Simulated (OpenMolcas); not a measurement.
# [VCNCl5O]4− ([V(NCO)Cl5]4-), step by step

Aim: a series of 10 runs (ROHF/ANO-RCC-MB, CASSCF(3,5)/ANO-RCC-VDZP, CASPT2(3,5)/ANO-RCC-VDZP, SC-NEVPT2(3,5)/ANO-RCC-VDZP, MC-PDFT[ftPBE](3,5)/ANO-RCC-VDZP) of CCl5NOV. 

Program for the calculation: OpenMolcas 26.06.

1 further run of the same task is left out (it didn't finish).

### Step 1. The structure to begin with

[VCNCl5O]4− has 9 atoms, charge -4, and is taken as a quartet. As SMILES, `O=C=[N][V-4]([Cl])([Cl])([Cl])([Cl])[Cl]`. The shape comes from GFN2-xTB, which is rough for such elements, and wasn't checked as a minimum. This is one conformer, not always the lowest.

Bond lengths: V1–N2 1.926 Å, N2–C3 1.166 Å, C3–O4 1.200 Å, V1–Cl5 2.490 Å, V1–Cl6 2.521 Å, V1–Cl7 2.519 Å, V1–Cl8 2.522 Å, V1–Cl9 2.518 Å. Some angles: V1–N2–C3 178.3°, N2–V1–Cl5 179.7°, N2–V1–Cl6 89.8°, N2–V1–Cl7 89.5°, N2–V1–Cl8 89.6°, N2–V1–Cl9 89.7°, Cl5–V1–Cl6 90.5°, Cl5–V1–Cl7 90.2°, Cl5–V1–Cl8 90.4°, Cl5–V1–Cl9 90.4°.

### Step 2. A single-point energy at ROHF/ANO-RCC-MB (DKH2) (run 1)

Input file coord.xyz:

```xyz
9

V     -0.000750    -0.007310    -0.765030
N     -0.012550    -0.020820     1.161160
C     -0.004300     0.001670     2.326820
O      0.005340     0.024960     3.527030
Cl     0.003210     0.011600    -3.255430
Cl     2.520000     0.006900    -0.738550
Cl    -2.520030    -0.005940    -0.758190
Cl    -0.003040     2.514120    -0.730090
Cl     0.012130    -2.525180    -0.767720
```

Input file step1.inp:

```
* CCl5NOV Hartree-Fock

&GATEWAY
 Coord
 coord.xyz
 Basis
 ANO-RCC-MB
 Group
 NoSym

&SEWARD

&SCF
 UHF
 Charge
 -4
 Spin
 4
 PrOrbitals
 1 2

&RASSCF
 FileOrb
 $Project.UnaOrb
 Spin
 4
 Nactel
 3 0 0
 Inactive
 65
 Ras2
 3
 OutOrbitals
 Canonical
 OrbListing
 NoCore
```

Run with:

```console
$ export MOLCAS_MEM=1860
$ pymolcas step1.inp > step1.log
```

The log of the run:

```text
--- Start Module: gateway ---
[...]
--- Stop Module: gateway /rc=_RC_ALL_IS_WELL_ ---
[...]
      Basis functions           78
[...]
--- Start Module: scf ---
[...]
       Convergence after  21 Iterations
[...]
::    Total SCF energy                              -3419.5270241026
[...]
      Total spin, S                                     1.5144117978
[...]
--- Stop Module: scf /rc=_RC_ALL_IS_WELL_ ---
[...]
--- Start Module: rasscf ---
[...]
      Number of active orbitals                  3
[...]
      Spin quantum number                      1.5
[...]
      Active orbitals                            3
[...]
      Number of CSFs                             1
[...]
      Number of root(s) required                 1
[...]
      Convergence after  7 iterations
[...]
      printout of CI-coefficients larger than  0.05 for root  1
      energy=   -3419.524528
      conf/sym  111     Coeff  Weight
             1  uuu   1.00000 1.00000
      Natural orbitals and occupation numbers for root  1
      sym 1:   1.000000   1.000000   1.000000
      ************************************************************************************************************************
      *                                                    Final results                                                     *
[...]
::    RASSCF root number  1 Total energy:  -3419.52452823
[...]
      Total electronic charge=  133.000000
      Total            charge=   -4.000000
[...]
      Dipole Moment (debye):
      Origin of the operator (angstrom)=    0.0009   -0.0007   -0.5860
                   X= -2.9214E-02               Y= -7.9428E-02               Z= -2.7212E-02           Total=  8.8897E-02
      Center of Charge (angstrom)
[...]
--- Stop Module: rasscf /rc=_RC_ALL_IS_WELL_ ---
[...]
```

Run time: 27 s. Hardware: 1 thread of Arm Neoverse V1, shared host; peak memory 0.49 GiB.

### Step 3. The excited states at CASSCF(3,5)/ANO-RCC-VDZP (DKH2, RICD fitting, 10 states averaged) (run 2)

coord.xyz is that of step 2.

Input file step2.inp:

```
&gateway
  coord=coord.xyz
  basis=ANO-RCC-MB
  group=NoSym

&seward

&rasscf
  fileorb=$CurrDir/step1.RasOrb
  alter=2
  1 69 72
  1 70 73
  spin=4
  nactel=3 0 0
  inactive=65
  ras2=5
  ciroot=10 10 1
  orblisting=Nothing
>>> COPY $Project.RunFile RUNFIL1
>>> COPY $Project.RasOrb INPORB

&gateway
  coord=coord.xyz
  basis=ANO-RCC-VDZP
  group=NoSym
  ricd

&seward
>>> COPY $Project.RunFile RUNFIL2

&expbas

&rasscf
  fileorb=$Project.ExpOrb
  spin=4
  nactel=3 0 0
  inactive=65
  ras2=5
  ciroot=10 10 1
  orblisting=NoCore
```

Run with:

```console
$ export MOLCAS_MEM=1860
$ pymolcas step2.inp > step2.log
```

The log of the run:

```text
--- Start Module: gateway ---
[...]
--- Stop Module: gateway /rc=_RC_ALL_IS_WELL_ ---
[...]
      Basis functions           78
[...]
      Number of active orbitals                  5
[...]
      Spin quantum number                      1.5
[...]
      Active orbitals                            5
[...]
      Number of CSFs                            10
[...]
      Number of root(s) required                10
[...]
      Convergence after 12 iterations
[...]
      printout of CI-coefficients larger than  0.05 for root  1
      energy=   -3419.524165
      conf/sym  11111     Coeff  Weight
             1  uuu00  -0.93028 0.86543
             3  uu00u   0.05479 0.00300
             8  0uu0u   0.35880 0.12874
[...]
      Natural orbitals and occupation numbers for root  1
      sym 1:   1.000000   1.000000   1.000000   0.000000   0.000000
      Natural orbitals and occupation numbers for root  2
      sym 1:   0.000000   1.000000   1.000000   1.000000   0.000000
      Natural orbitals and occupation numbers for root  3
      sym 1:   1.000000   0.034572   0.965428   0.965428   0.034572
[...]
::    RASSCF root number  1 Total energy:  -3419.52416549
::    RASSCF root number  2 Total energy:  -3419.48460857
[...]
      Basis functions          166
[...]
--- Start Module: expbas ---
[...]
--- Stop Module: expbas /rc=_RC_ALL_IS_WELL_ ---
--- Start Module: rasscf ---
[...]
      Convergence after 15 iterations
[...]
      Natural orbitals and occupation numbers for root  7
      sym 1:   0.610599   0.610599   0.389401   1.000000   0.389401
      Natural orbitals and occupation numbers for root  8
      sym 1:   1.000000   0.174525   0.174525   0.825475   0.825475
      Natural orbitals and occupation numbers for root  9
      sym 1:   1.000000   0.825531   0.825531   0.174469   0.174469
      Natural orbitals and occupation numbers for root 10
      sym 1:   0.389495   0.610505   0.389495   1.000000   0.610505
      ************************************************************************************************************************
      *                                                    Final results                                                     *
[...]
::    RASSCF root number  7 Total energy:  -3419.91012032
::    RASSCF root number  8 Total energy:  -3419.86876005
::    RASSCF root number  9 Total energy:  -3419.86873615
::    RASSCF root number 10 Total energy:  -3419.85973404
[...]
      Total electronic charge=  133.000000
      Total            charge=   -4.000000
[...]
      Dipole Moment (debye):
      Origin of the operator (angstrom)=    0.0009   -0.0007   -0.5860
                   X= -2.3973E-02               Y= -6.7408E-02               Z=  1.1502E+00           Total=  1.1524E+00
      Center of Charge (angstrom)
[...]
--- Stop Module: rasscf /rc=_RC_ALL_IS_WELL_ ---
[...]
```

Run time: 95 s. Hardware: 1 thread of Arm Neoverse V1, shared host; peak memory 0.49 GiB.

The roots found:

| excited state | energy (eV) |
| --- | --- |
| 1 | 0.835 |
| 2 | 1.171 |
| 3 | 1.172 |
| 4 | 1.842 |
| 5 | 1.842 |
| 6 | 2.018 |
| 7 | 3.143 |
| 8 | 3.144 |
| 9 | 3.389 |

Runs 3 to 4 aren't shown in full; the table further down has their settings and results.

### Step 4. The vertical excitations at SC-NEVPT2(3,5)/ANO-RCC-VDZP (DKH2, RICD fitting, pt2 variant QD-SC-NEVPT2, 10 states averaged) (run 5)

coord.xyz is that of step 3.

Input file step5.input:

```
&GATEWAY
Coord
coord.xyz
Basis
ANO-RCC-VDZP
Group
NoSym
RICD
&SEWARD
&RASSCF
FileOrb
$CurrDir/step2.RasOrb
Spin
4
Nactel
3 0 0
Inactive
65
Ras2
5
CIRoot
10 10 1
OrbListing
NoCore
&CASPT2
SC-NEVPT2
Multistate
all
&RASSI
NrOfJobIphs
1 all
IphNames
JOBMIX
EJob
```

Run with:

```console
$ export MOLCAS_MEM=1860
$ pymolcas step5.input > step5.log
```

The log of the run:

```text
--- Start Module: gateway ---
[...]
--- Stop Module: gateway /rc=_RC_ALL_IS_WELL_ ---
[...]
      Basis functions          166
[...]
      Number of active orbitals                  5
[...]
      Spin quantum number                      1.5
[...]
      Active orbitals                            5
[...]
      Number of CSFs                            10
[...]
      Number of root(s) required                10
[...]
      Convergence after  4 iterations
[...]
      printout of CI-coefficients larger than  0.05 for root  1
      energy=   -3419.984274
      conf/sym  11111     Coeff  Weight
             1  uuu00   0.16213 0.02628
             3  uu00u   0.68212 0.46529
             5  u0u0u   0.61986 0.38422
             7  0uuu0  -0.06061 0.00367
             9  0u0uu   0.25608 0.06558
            10  00uuu   0.23270 0.05415
[...]
      Natural orbitals and occupation numbers for root  1
      sym 1:   1.000000   1.000000   0.000000   0.000000   1.000000
      Natural orbitals and occupation numbers for root  2
      sym 1:   0.000000   1.000000   1.000000   0.000000   1.000000
      Natural orbitals and occupation numbers for root  3
      sym 1:   0.958600   1.000000   0.958600   0.041400   0.041400
[...]
      Natural orbitals and occupation numbers for root  7
      sym 1:   0.610612   0.389388   1.000000   0.610612   0.389388
      Natural orbitals and occupation numbers for root  8
      sym 1:   0.174522   1.000000   0.174522   0.825478   0.825478
      Natural orbitals and occupation numbers for root  9
      sym 1:   0.174465   0.825535   0.825535   1.000000   0.174465
      Natural orbitals and occupation numbers for root 10
      sym 1:   0.389482   1.000000   0.610518   0.389482   0.610518
      ************************************************************************************************************************
      *                                                    Final results                                                     *
[...]
::    RASSCF root number  1 Total energy:  -3419.98427428
::    RASSCF root number  2 Total energy:  -3419.95358097
[...]
      Total electronic charge=  133.000000
      Total            charge=   -4.000000
[...]
      Dipole Moment (debye):
      Origin of the operator (angstrom)=    0.0009   -0.0007   -0.5860
                   X= -2.3968E-02               Y= -6.7395E-02               Z=  1.1508E+00           Total=  1.1530E+00
      Center of Charge (angstrom)
[...]
--- Start Module: caspt2 ---
[...]
--- Stop Module: caspt2 /rc=_RC_ALL_IS_WELL_ ---
[...]
::    RASSI State    7     Total energy:   -3421.43435439386849
::    RASSI State    8     Total energy:   -3421.39946848537875
::    RASSI State    9     Total energy:   -3421.39944620905317
::    RASSI State   10     Total energy:   -3421.39305128312662
[...]
  SPIN-FREE ENERGIES:
  (Shifted by EMIN (a.u.) =      -3421.5145614025)
 SF State       Relative EMIN(au)   Rel lowest level(eV)    D:o, cm**(-1)
     1             0.0000000000        0.0000000000              0.0000
     2             0.0343092938        0.9336034448           7530.0196
     3             0.0474125359        1.2901608271          10405.8488
     4             0.0474342822        1.2907525749          10410.6216
     5             0.0722782237        1.9667906625          15863.2365
     6             0.0723013406        1.9674197045          15868.3101
     7             0.0802070086        2.1825438919          17603.4037
     8             0.1150929171        3.1318378224          25259.9756
     9             0.1151151935        3.1324439921          25264.8646
    10             0.1215101194        3.3064587915          26668.3887
[...]
```

Run time: 2.4 min. Hardware: 1 thread of Arm Neoverse V1, shared host; peak memory 0.39 GiB.

The roots found:

| excited state | energy (eV) | strength |
| --- | --- | --- |
| 1 | 0.934 | 0.0000 |
| 2 | 1.290 | 0.0000 |
| 3 | 1.291 | 0.0000 |
| 4 | 1.967 | 0.0000 |
| 5 | 1.967 | 0.0000 |
| 6 | 2.183 | 0.0000 |
| 7 | 3.132 | 0.0000 |
| 8 | 3.132 | 0.0000 |
| 9 | 3.306 | 0.0000 |

Runs 6 to 9 aren't shown in full; the table further down has their settings and results.

### Step 5. A single-point energy at SC-NEVPT2(3,5)/ANO-RCC-VDZP (DKH2, RICD fitting, pt2 variant SC-NEVPT2) (run 10)

coord.xyz is that of step 4.

Input file step10.inp:

```
&gateway
  coord=coord.xyz
  basis=ANO-RCC-VDZP
  group=NoSym
  ricd

&seward

&rasscf
  fileorb=$CurrDir/step2.RasOrb
  spin=4
  nactel=3 0 0
  inactive=65
  ras2=5
  orblisting=NoCore

&caspt2
  sc-nevpt2
```

Run with:

```console
$ export MOLCAS_MEM=1860
$ pymolcas step10.inp > step10.log
```

The log of the run:

```text
--- Start Module: gateway ---
[...]
--- Stop Module: gateway /rc=_RC_ALL_IS_WELL_ ---
[...]
      Basis functions          166
[...]
--- Start Module: rasscf ---
[...]
      Number of active orbitals                  5
[...]
      Spin quantum number                      1.5
[...]
      Active orbitals                            5
[...]
      Number of CSFs                            10
[...]
      Number of root(s) required                 1
[...]
      Convergence after 12 iterations
[...]
      printout of CI-coefficients larger than  0.05 for root  1
      energy=   -3419.987150
      conf/sym  11111     Coeff  Weight
             5  u0u0u   1.00000 1.00000
      Natural orbitals and occupation numbers for root  1
      sym 1:   1.000000   0.000000   1.000000   0.000000   1.000000
      ************************************************************************************************************************
      *                                                    Final results                                                     *
[...]
::    RASSCF root number  1 Total energy:  -3419.98714970
[...]
      Total electronic charge=  133.000000
      Total            charge=   -4.000000
[...]
      Dipole Moment (debye):
      Origin of the operator (angstrom)=    0.0009   -0.0007   -0.5860
                   X= -2.5564E-02               Y= -6.6812E-02               Z=  8.3915E-01           Total=  8.4219E-01
      Center of Charge (angstrom)
[...]
--- Stop Module: rasscf /rc=_RC_ALL_IS_WELL_ ---
[...]
--- Start Module: caspt2 ---
[...]
      E2 (Variational):          -1.5254032203
[...]
      E2 (Variational):          -1.5253887437
      Total energy:           -3421.5125384405
[...]
      Reference weight:           0.64321
[...]
::    SC-NEVPT2 Root  1     Total energy:  -3421.51253844
[...]
--- Stop Module: caspt2 /rc=_RC_ALL_IS_WELL_ ---
[...]
```

It took 64 s on 1 thread of Arm Neoverse V1, shared host; peak memory 0.35 GiB.

### Step 6. Overview of the runs

| run | level | integral approximation | task | partner | energy (Eh) | wall time |
| --- | --- | --- | --- | --- | --- | --- |
| 1 | ROHF/ANO-RCC-MB (DKH2) | none | energy | base | -3419.524528 | 27 s |
| 2 | CASSCF(3,5)/ANO-RCC-VDZP (DKH2, RICD fitting, 10 states averaged) | RICD | excited | base | -3419.984273 | 95 s |
| 3 | CASSCF(3,5)/ANO-RCC-VDZP (DKH2, RICD fitting, multiplet size 4, 10 states averaged, second multiplicity 2, second roots 10) | RICD | magnetism | base | -3419.984274 | 1.7 min |
| 4 | CASPT2(3,5)/ANO-RCC-VDZP (DKH2, RICD fitting, ipea shift 0.25 Eh, multiplet size 4, pt2 variant MS, 10 states averaged) | RICD | magnetism | base | -3421.529520 | 7.6 min |
| 5 | SC-NEVPT2(3,5)/ANO-RCC-VDZP (DKH2, RICD fitting, pt2 variant QD-SC-NEVPT2, 10 states averaged) | RICD | excited | base | -3421.514561 | 2.4 min |
| 6 | MC-PDFT[ftPBE](3,5)/ANO-RCC-VDZP (DKH2, RICD fitting, 10 states averaged) | RICD | excited | base | -3424.790097 | 94 s |
| 7 | CASPT2(3,5)/ANO-RCC-VDZP (DKH2, RICD fitting, ipea shift 0.25 Eh, pt2 variant SS) | RICD | energy | other spin | -3421.465878 | 2 min |
| 8 | SC-NEVPT2(3,5)/ANO-RCC-VDZP (DKH2, RICD fitting, pt2 variant SC-NEVPT2) | RICD | energy | other spin | -3421.451468 | 1.9 min |
| 9 | CASPT2(3,5)/ANO-RCC-VDZP (DKH2, RICD fitting, ipea shift 0.25 Eh, pt2 variant SS) | RICD | energy | base | -3421.527149 | 70 s |
| 10 | SC-NEVPT2(3,5)/ANO-RCC-VDZP (DKH2, RICD fitting, pt2 variant SC-NEVPT2) | RICD | energy | base | -3421.512538 | 64 s |

### Step 7. What came out

| quantity | value |
| --- | --- |
| run 10, SC-NEVPT2(3,5)/ANO-RCC-VDZP: total energy | -3421.51254 Eh |
| vertical energy of the doublet above the quartet, CASPT2(3,5)/ANO-RCC-VDZP | 1.667 eV |
| vertical energy of the doublet above the quartet, SC-NEVPT2(3,5)/ANO-RCC-VDZP | 1.662 eV |

In words: At CASPT2(3,5)/ANO-RCC-VDZP: at this shape the doublet lies 1.67 eV (161 kJ/mol) above the quartet. At SC-NEVPT2(3,5)/ANO-RCC-VDZP: at this shape the doublet lies 1.66 eV (38 kcal/mol) above the quartet. In run 1 the basis is minimal, so the values are rough. All runs together took 21 min, the longest 7.6 min.
